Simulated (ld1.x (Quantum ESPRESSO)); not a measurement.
# Changing the settings of a PAW potential for Ac

Aim: generate and test one potential in full, then change one design choice at a time and see what happens to hardness, ghosts and transferability.

Program: ld1.x (Quantum ESPRESSO) 7.5. Reference atom: PBEsol, fully relativistic, spherical and spin-unpolarised. All values are calculated.

3 further runs of the same task are left out: 1 that didn't finish, 2 set aside as unsound or not needed.

**1. Settings**

Typed settings, in words:

```json
{
  "element": "actinium (Ac, Z = 89)",
  "type": "PAW",
  "frozen core": "[Xe] 4f14 5d10",
  "valence charge": "11",
  "reference configuration": "6s2 6p6 6d1 7s2 7p0",
  "partial waves": "6s (bound): rcut 2.00, rcutus 2.20 bohr; 7s (bound): rcut 2.00, rcutus 2.20 bohr; 6p (bound): rcut 3.10, rcutus 3.60 bohr; 7p (bound, empty): rcut 3.10, rcutus 3.60 bohr; 6d (bound): rcut 3.60, rcutus 4.05 bohr; 6d channel at 0.15 Ry: rcut 3.60, rcutus 4.05 bohr; 5f channel at 0.15 Ry: rcut 2.65, rcutus 3.35 bohr",
  "local potential": "all-electron potential smoothed inside 2.50 bohr (lloc = -2)",
  "core correction": "Bessel-smoothed model core inside 2.15 bohr",
  "augmentation charge": "BESSEL, radius 1.75 bohr"
}
```

**2. Generation of the first potential**

File Ac.in:

```
 &input
   title='Ac', zed=89., rel=2, dft='PBESOL', iswitch=3,
   config='[Rn] 5f-2 6d1 7s2 7p0', rel_dist='average',
   nld=7, rlderiv=4.40, eminld=-5.0, emaxld=5.0, deld=0.02
 /
 &inputp
   pseudotype=3, lpaw=.true., tm=.true., lloc=-2, rcloc=2.50,
   nlcc=.true., new_core_ps=.true., rcore=2.15,
   which_augfun='BESSEL', rmatch_augfun=1.75,
   file_pseudopw='Ac.UPF', file_wfcaegen='ae.wfc', file_wfcncgen='nc.wfc', file_beta='beta', file_chi='chi', file_wfcusgen='us.wfc'
 /
7
6S  1  0   2.00   0.00  2.00  2.20  0.0
7S  2  0   2.00   0.00  2.00  2.20  0.0
6P  2  1   6.00   0.00  3.10  3.60  0.0
7P  3  1   0.00   0.00  3.10  3.60  0.0
6D  3  2   1.00   0.00  3.60  4.05  0.0
6D  3  2   0.00   0.15  3.60  4.05  0.0
5F  4  3  -2.00   0.15  2.65  3.35  0.0
 &test
   configts(1)='6s2 6p6 6d1 7s2 7p0'
 /
```

Started as:

```sh
$ ld1.x < Ac.in > Ac.out
```

The output, Ac.out (without the banner and most projector matrices):

```text
     Program LD1 v.7.5

     !!!!!!!!!!!!!!!!!!! WARNING !!!!!!!!!!!!!!!!!!!!!!!
     Message from routine ld1_readin:
     US requires at least two energies per channel 5F
     !!!!!!!!!!!!!!!!!!!!!!!!!!!!!!!!!!!!!!!!!!!!!!!!!!!

     !!!!!!!!!!!!!!!!!!! WARNING !!!!!!!!!!!!!!!!!!!!!!!
     Message from routine ld1_readin:
     US requires at least two energies per channel 5F
     !!!!!!!!!!!!!!!!!!!!!!!!!!!!!!!!!!!!!!!!!!!!!!!!!!!
 classical turning point too close to mesh           7           0          -1
 classical turning point too close to mesh           7           1           1
 classical turning point too close to mesh           7           1          -2
     --------------------------- All-electron run ----------------------------

     Ac
     dirac relativistic calculation

     atomic number is 89.00
     dft =PBESOL   lsd =0 sic =0 latt =0  beta=0.20 tr2=1.0E-14
     Exchange-correlation= PBESOL
                           (   1   4  10   8   0   0   0)
     mesh =1289 r(mesh) = 100.62127 a.u. xmin = -7.00 dx = 0.01250
     1 Ry =  13.60569312 eV, c = 137.03599908

     n l j   nl                  e(Ry)          e(Ha)          e(eV)
     Spin orbit split results
     1 0 0.5 1S 1( 2.00)     -7853.7898     -3926.8949   -106856.2539
     2 0 0.5 2S 1( 2.00)     -1448.2929      -724.1464    -19705.0284
     2 1 0.5 2P 1( 2.00)     -1394.8189      -697.4094    -18977.4776
     2 1 1.5 2P 1( 4.00)     -1155.9677      -577.9838    -15727.7416
     3 0 0.5 3S 1( 2.00)      -361.0476      -180.5238     -4912.3030
     3 1 0.5 3P 1( 2.00)      -336.8248      -168.4124     -4582.7350
     3 1 1.5 3P 1( 4.00)      -282.2873      -141.1436     -3840.7141
     4 0 0.5 4S 1( 2.00)       -89.6547       -44.8273     -1219.8138
     4 1 0.5 4P 1( 2.00)       -78.8725       -39.4362     -1073.1150
     4 1 1.5 4P 1( 4.00)       -64.8949       -32.4474      -882.9395
     3 2 1.5 3D 1( 4.00)      -243.5508      -121.7754     -3313.6776
     3 2 2.5 3D 1( 6.00)      -232.3025      -116.1513     -3160.6366
     5 0 0.5 5S 1( 2.00)       -19.2206        -9.6103      -261.5102
     5 1 0.5 5P 1( 2.00)       -15.1643        -7.5822      -206.3209
     5 1 1.5 5P 1( 4.00)       -12.0217        -6.0109      -163.5642
     4 2 1.5 4D 1( 4.00)       -47.6107       -23.8053      -647.7762
     4 2 2.5 4D 1( 6.00)       -45.0207       -22.5104      -612.5380
     6 0 0.5 6S 1( 2.00)        -2.9696        -1.4848       -40.4033
     5 2 1.5 5D 1( 4.00)        -6.1244        -3.0622       -83.3263
     5 2 2.5 5D 1( 6.00)        -5.6701        -2.8350       -77.1452
     4 3 2.5 4F 1( 6.00)       -22.3638       -11.1819      -304.2747
     4 3 3.5 4F 1( 8.00)       -21.7114       -10.8557      -295.3993
     6 1 0.5 6P 1( 2.00)        -1.8462        -0.9231       -25.1189
     6 1 1.5 6P 1( 4.00)        -1.3511        -0.6756       -18.3827
     6 2 1.5 6D 1( 0.40)        -0.1836        -0.0918        -2.4980
     6 2 2.5 6D 1( 0.60)        -0.1557        -0.0779        -2.1189
     7 0 0.5 7S 1( 2.00)        -0.2922        -0.1461        -3.9758
     7 1 0.5 7P 1( 0.00)        -0.1146        -0.0573        -1.5598
     7 1 1.5 7P 1( 0.00)        -0.0768        -0.0384        -1.0454
     Averaged results
     1 0     1S 1( 2.00)     -7853.7898     -3926.8949   -106856.2539
     2 0     2S 1( 2.00)     -1448.2929      -724.1464    -19705.0284
     2 1     2P 1( 6.00)     -1235.5847      -617.7924    -16810.9869
     3 0     3S 1( 2.00)      -361.0476      -180.5238     -4912.3030
     3 1     3P 1( 6.00)      -300.4665      -150.2332     -4088.0544
     4 0     4S 1( 2.00)       -89.6547       -44.8273     -1219.8138
     4 1     4P 1( 6.00)       -69.5541       -34.7770      -946.3313
     3 2     3D 1(10.00)      -236.8018      -118.4009     -3221.8530
     5 0     5S 1( 2.00)       -19.2206        -9.6103      -261.5102
     5 1     5P 1( 6.00)       -13.0693        -6.5346      -177.8165
     4 2     4D 1(10.00)       -46.0567       -23.0283      -626.6333
     6 0     6S 1( 2.00)        -2.9696        -1.4848       -40.4033
     5 2     5D 1(10.00)        -5.8518        -2.9259       -79.6176
     4 3     4F 1(14.00)       -21.9910       -10.9955      -299.2030
     6 1     6P 1( 6.00)        -1.5161        -0.7581       -20.6281
     6 2     6D 1( 1.00)        -0.1669        -0.0834        -2.2705
     7 0     7S 1( 2.00)        -0.2922        -0.1461        -3.9758
     7 1     7P 1( 0.00)        -0.0894        -0.0447        -1.2169

     final scf error:  6.8E-15 reached in  32 iterations

     Etot =  -51559.196799 Ry,  -25779.598400 Ha, -701498.609318 eV

     Ekin =   62184.128761 Ry,   31092.064381 Ha,  846058.173049 eV
     Encl = -132229.648558 Ry,  -66114.824279 Ha,-1799076.020047 eV
     Eh   =   19374.348850 Ry,    9687.174425 Ha,  263601.444909 eV
     Exc  =    -888.025852 Ry,    -444.012926 Ha,  -12082.207229 eV

     normalization and overlap integrals

     s(1S/1S) =  1.000000  <r> =   0.0143  <r2> =    0.0003  r(max) =   0.0086
     s(2S/2S) =  1.000000  <r> =   0.0594  <r2> =    0.0043  r(max) =   0.0510
     s(2P/2P) =  1.000000  <r> =   0.0483  <r2> =    0.0030  r(max) =   0.0373
     s(2P/2P) =  1.000000  <r> =   0.0582  <r2> =    0.0041  r(max) =   0.0456
     s(3S/3S) =  1.000000  <r> =   0.1546  <r2> =    0.0275  r(max) =   0.1439
     s(3P/3P) =  1.000000  <r> =   0.1455  <r2> =    0.0248  r(max) =   0.1335
     s(3P/3P) =  1.000000  <r> =   0.1633  <r2> =    0.0310  r(max) =   0.1513
     s(4S/4S) =  1.000000  <r> =   0.3375  <r2> =    0.1288  r(max) =   0.3203
     s(4P/4P) =  1.000000  <r> =   0.3366  <r2> =    0.1291  r(max) =   0.3163
     s(4P/4P) =  1.000000  <r> =   0.3725  <r2> =    0.1577  r(max) =   0.3495
     s(3D/3D) =  1.000000  <r> =   0.1411  <r2> =    0.0234  r(max) =   0.1164
     s(3D/3D) =  1.000000  <r> =   0.1463  <r2> =    0.0250  r(max) =   0.1208
     s(5S/5S) =  1.000000  <r> =   0.7146  <r2> =    0.5711  r(max) =   0.6780
     s(5P/5P) =  1.000000  <r> =   0.7478  <r2> =    0.6283  r(max) =   0.6951
     s(5P/5P) =  1.000000  <r> =   0.8282  <r2> =    0.7702  r(max) =   0.7683
     s(4D/4D) =  1.000000  <r> =   0.3711  <r2> =    0.1588  r(max) =   0.3409
     s(4D/4D) =  1.000000  <r> =   0.3820  <r2> =    0.1681  r(max) =   0.3495
     s(6S/6S) =  1.000000  <r> =   1.6021  <r2> =    2.8682  r(max) =   1.4716
     s(5D/5D) =  1.000000  <r> =   0.9452  <r2> =    1.0162  r(max) =   0.8491
     s(5D/5D) =  1.000000  <r> =   0.9748  <r2> =    1.0812  r(max) =   0.8705
     s(4F/4F) =  1.000000  <r> =   0.3761  <r2> =    0.1666  r(max) =   0.3009
     s(4F/4F) =  1.000000  <r> =   0.3817  <r2> =    0.1714  r(max) =   0.3046
     s(6P/6P) =  1.000000  <r> =   1.8085  <r2> =    3.6797  r(max) =   1.6062
     s(6P/6P) =  1.000000  <r> =   2.0498  <r2> =    4.7372  r(max) =   1.7974
     s(6D/6D) =  1.000000  <r> =   3.4372  <r2> =   14.0558  r(max) =   2.5828
     s(6D/6D) =  1.000000  <r> =   3.6416  <r2> =   15.8197  r(max) =   2.7152
     s(7S/7S) =  1.000000  <r> =   4.3230  <r2> =   21.0599  r(max) =   3.7579
     s(7P/7P) =  1.000000  <r> =   5.6376  <r2> =   36.3001  r(max) =   4.7061
     s(7P/7P) =  1.000000  <r> =   6.5003  <r2> =   48.4294  r(max) =   5.3998

     ------------------------ End of All-electron run ------------------------

     --------------------- Generating PAW atomic setup --------------------

      Generating local potential from pseudized AE potential:
      Matching radius rcloc =   2.5000
      Enforcing V''(0)=0 (lloc=-2)

      Local pseudo, rcloc= 2.488 Estimated cut-off energy=     5.17 Ry

      Computing core charge for nlcc:

       r > 2.17 : true rho core
      Core charge pseudized with two Bessel functions
      Integrated core pseudo-charge :   3.03

     Fully relativistic calculation: |psi|^2

     Wfc 6S LC norm =  0.99975711 SC norm =  0.00024289 missing  0.00000000
     Speed at rcutus      0.440 a.u.,  v/c =  0.003214,  (v/c)^2 = -0.00001033

     Wfc 7S LC norm =  0.99996778 SC norm =  0.00003113 missing  0.00000109
     Speed at rcutus      0.251 a.u.,  v/c =  0.001831,  (v/c)^2 =  0.00000335

     Wfc 6P LC norm =  0.99981000 SC norm =  0.00019000 missing  0.00000000
     Speed at rcutus      0.163 a.u.,  v/c =  0.001189,  (v/c)^2 = -0.00000141

     Wfc 6P LC norm =  0.99985132 SC norm =  0.00014863 missing  0.00000004
     Speed at rcutus      0.192 a.u.,  v/c =  0.001404,  (v/c)^2 = -0.00000197

     Wfc 7P LC norm =  0.99998198 SC norm =  0.00001792 missing  0.00000010
     Speed at rcutus      0.309 a.u.,  v/c =  0.002252,  (v/c)^2 =  0.00000507

     Wfc 7P LC norm =  0.99998626 SC norm =  0.00001206 missing  0.00000168
     Speed at rcutus      0.233 a.u.,  v/c =  0.001698,  (v/c)^2 =  0.00000288

     Wfc 6D LC norm =  0.99994730 SC norm =  0.00005268 missing  0.00000002
     Speed at rcutus      0.278 a.u.,  v/c =  0.002032,  (v/c)^2 =  0.00000413

     Wfc 6D LC norm =  0.99995327 SC norm =  0.00004509 missing  0.00000164
     Speed at rcutus      0.297 a.u.,  v/c =  0.002166,  (v/c)^2 =  0.00000469
      Wfc-us  6S rcutus= 2.195  Estimated cut-off energy=    11.06 Ry
      Wfc-us  7S rcutus= 2.195  Estimated cut-off energy=    20.73 Ry
      Wfc-us  6P rcutus= 3.620  Estimated cut-off energy=     6.88 Ry
      Wfc-us  6P rcutus= 3.620  Estimated cut-off energy=     6.70 Ry
      Wfc-us  7P rcutus= 3.620  Estimated cut-off energy=    12.83 Ry
      Wfc-us  7P rcutus= 3.620  Estimated cut-off energy=    12.52 Ry
      Wfc-us  6D rcutus= 4.000  Estimated cut-off energy=     7.23 Ry
      Wfc-us  6D rcutus= 4.000  Estimated cut-off energy=     7.19 Ry
      Wfc-us  6D rcutus= 4.000  Estimated cut-off energy=     9.93 Ry
      Wfc-us  6D rcutus= 4.000  Estimated cut-off energy=     9.12 Ry
      Wfc-us  5F rcutus= 3.358  Estimated cut-off energy=    19.58 Ry
      Wfc-us  5F rcutus= 3.358  Estimated cut-off energy=    17.08 Ry

     Required augmentation: BESSEL   radius:    1.750000
     Suggested rho cutoff for augmentation:  50.31 Ry

     Estimated PAW energy = -935.996669 Ryd

     The PAW screened D coefficients
     2.65046     0.85491     0.00000     0.00000     0.00000     0.00000
     0.00000     0.00000     0.00000     0.00000     0.00000     0.00000
     0.85491     0.27753     0.00000     0.00000     0.00000     0.00000
     0.00000     0.00000     0.00000     0.00000     0.00000     0.00000
     0.00000     0.00000    -1.21829     0.00000     0.54515     0.00000
     0.00000     0.00000     0.00000     0.00000     0.00000     0.00000
     0.00000     0.00000     0.00000    -0.39060     0.00000     0.50533
     0.00000     0.00000     0.00000     0.00000     0.00000     0.00000
     0.00000     0.00000     0.54515     0.00000     0.38195     0.00000
     0.00000     0.00000     0.00000     0.00000     0.00000     0.00000
     0.00000     0.00000     0.00000     0.50533     0.00000     0.29050
     0.00000     0.00000     0.00000     0.00000     0.00000     0.00000
     0.00000     0.00000     0.00000     0.00000     0.00000     0.00000
    -0.00114     0.00000     0.02317     0.00000     0.00000     0.00000
     0.00000     0.00000     0.00000     0.00000     0.00000     0.00000
     0.00000     0.02674     0.00000     0.03383     0.00000     0.00000
     0.00000     0.00000     0.00000     0.00000     0.00000     0.00000
     0.02317     0.00000     0.02991     0.00000     0.00000     0.00000
     0.00000     0.00000     0.00000     0.00000     0.00000     0.00000
     0.00000     0.03383     0.00000     0.03569     0.00000     0.00000
     0.00000     0.00000     0.00000     0.00000     0.00000     0.00000
     0.00000     0.00000     0.00000     0.00000    -0.07801     0.00000
     0.00000     0.00000     0.00000     0.00000     0.00000     0.00000
     0.00000     0.00000     0.00000     0.00000     0.00000    -0.05789

     The PAW descreened D coefficients (US)
    -0.72197    -0.28508     0.00000     0.00000     0.00000     0.00000
     0.00000     0.00000     0.00000     0.00000     0.00000     0.00000
    -0.28508    -0.11446     0.00000     0.00000     0.00000     0.00000
     0.00000     0.00000     0.00000     0.00000     0.00000     0.00000
     0.00000     0.00000     3.10277     0.00000    -1.22821     0.00000
     0.00000     0.00000     0.00000     0.00000     0.00000     0.00000
     0.00000     0.00000     0.00000     2.17909     0.00000    -0.92661
     0.00000     0.00000     0.00000     0.00000     0.00000     0.00000
     0.00000     0.00000    -1.22821     0.00000    -3.18871     0.00000
     0.00000     0.00000     0.00000     0.00000     0.00000     0.00000
     0.00000     0.00000     0.00000    -0.92661     0.00000    -1.63342
     0.00000     0.00000     0.00000     0.00000     0.00000     0.00000
     0.00000     0.00000     0.00000     0.00000     0.00000     0.00000
     1.01563     0.00000     0.70219     0.00000     0.00000     0.00000
     0.00000     0.00000     0.00000     0.00000     0.00000     0.00000
     0.00000     0.76951     0.00000     0.58953     0.00000     0.00000
     0.00000     0.00000     0.00000     0.00000     0.00000     0.00000
     0.70219     0.00000     0.47993     0.00000     0.00000     0.00000
     0.00000     0.00000     0.00000     0.00000     0.00000     0.00000
     0.00000     0.58953     0.00000     0.44949     0.00000     0.00000
     0.00000     0.00000     0.00000     0.00000     0.00000     0.00000
     0.00000     0.00000     0.00000     0.00000     1.36802     0.00000
     0.00000     0.00000     0.00000     0.00000     0.00000     0.00000
     0.00000     0.00000     0.00000     0.00000     0.00000     1.38797

     ------------------- End of pseudopotential generation -------------------

 classical turning point too close to mesh           7           0          -1
 classical turning point too close to mesh           7           1           1
 classical turning point too close to mesh           7           1          -2
     [... the all-electron block is printed once more ...]


     Computing logarithmic derivative in   4.39353
     Computing logarithmic derivative in   4.39353
     Computing the partial wave expansion
     R is outside the sphere for l=    0 j= 0.50
     R is outside the sphere for l=    0 j= 0.50
     R is outside the sphere for l=    1 j= 0.50
     R is outside the sphere for l=    1 j= 0.50
     R is outside the sphere for l=    1 j= 1.50
     R is outside the sphere for l=    1 j= 1.50
     R is outside the sphere for l=    2 j= 1.50
     R is outside the sphere for l=    2 j= 1.50
     R is outside the sphere for l=    2 j= 2.50
     R is outside the sphere for l=    2 j= 2.50
     R is outside the sphere for l=    3 j= 2.50
     R is outside the sphere for l=    3 j= 3.50

     ---------------------- Testing the pseudopotential ----------------------

     Ac
     dirac relativistic calculation

     atomic number is 89.00   valence charge is 11.00
     dft = SLA  PW   PSX  PSC   lsd =0 sic =0 latt =0  beta=0.20 tr2=1.0E-14
     mesh =1289 r(mesh) = 100.62127 xmin = -7.00 dx = 0.01250

     n l  j  nl             e AE (Ry)       e PS (Ry)    De AE-PS (Ry)
     1 0 0.5 6S   1( 2.00)       -2.96959       -2.96959        0.00000
     2 1 0.5 6P   1( 2.00)       -1.84620       -1.84620       -0.00000
     2 1 1.5 6P   1( 4.00)       -1.35110       -1.35110       -0.00000
     3 2 1.5 6D   1( 0.40)       -0.18360       -0.18360       -0.00000
     3 2 2.5 6D   1( 0.60)       -0.15574       -0.15574        0.00000
     2 0 0.5 7S   1( 2.00)       -0.29222       -0.29222       -0.00000
     3 1 0.5 7P   1( 0.00)       -0.11464       -0.11465        0.00000
     3 1 1.5 7P   1( 0.00)       -0.07684       -0.07684        0.00000

     eps = 7.3E-15  iter = 74

     Etot =  -51559.196799 Ry,  -25779.598400 Ha, -701498.609318 eV
     Etotps =  -935.996662 Ry,    -467.998331 Ha,  -12734.883353 eV

     Ekin =     130.051889 Ry,      65.025944 Ha,    1769.446086 eV
     Encl =    -224.043047 Ry,    -112.021524 Ha,   -3048.260945 eV
     Ehrt =      46.020367 Ry,      23.010183 Ha,     626.138991 eV
     Ecxc =    -888.025871 Ry,    -444.012935 Ha,  -12082.207485 eV
     (Ecc =      -2.783514 Ry,      -1.391757 Ha,     -37.871643 eV)

     ---------------------- End of pseudopotential test ----------------------
```

Wall time 3.9 s (1 thread, shared host). This counts the later configuration tests of the new file too.

(Part 1 of 3 ends here.)
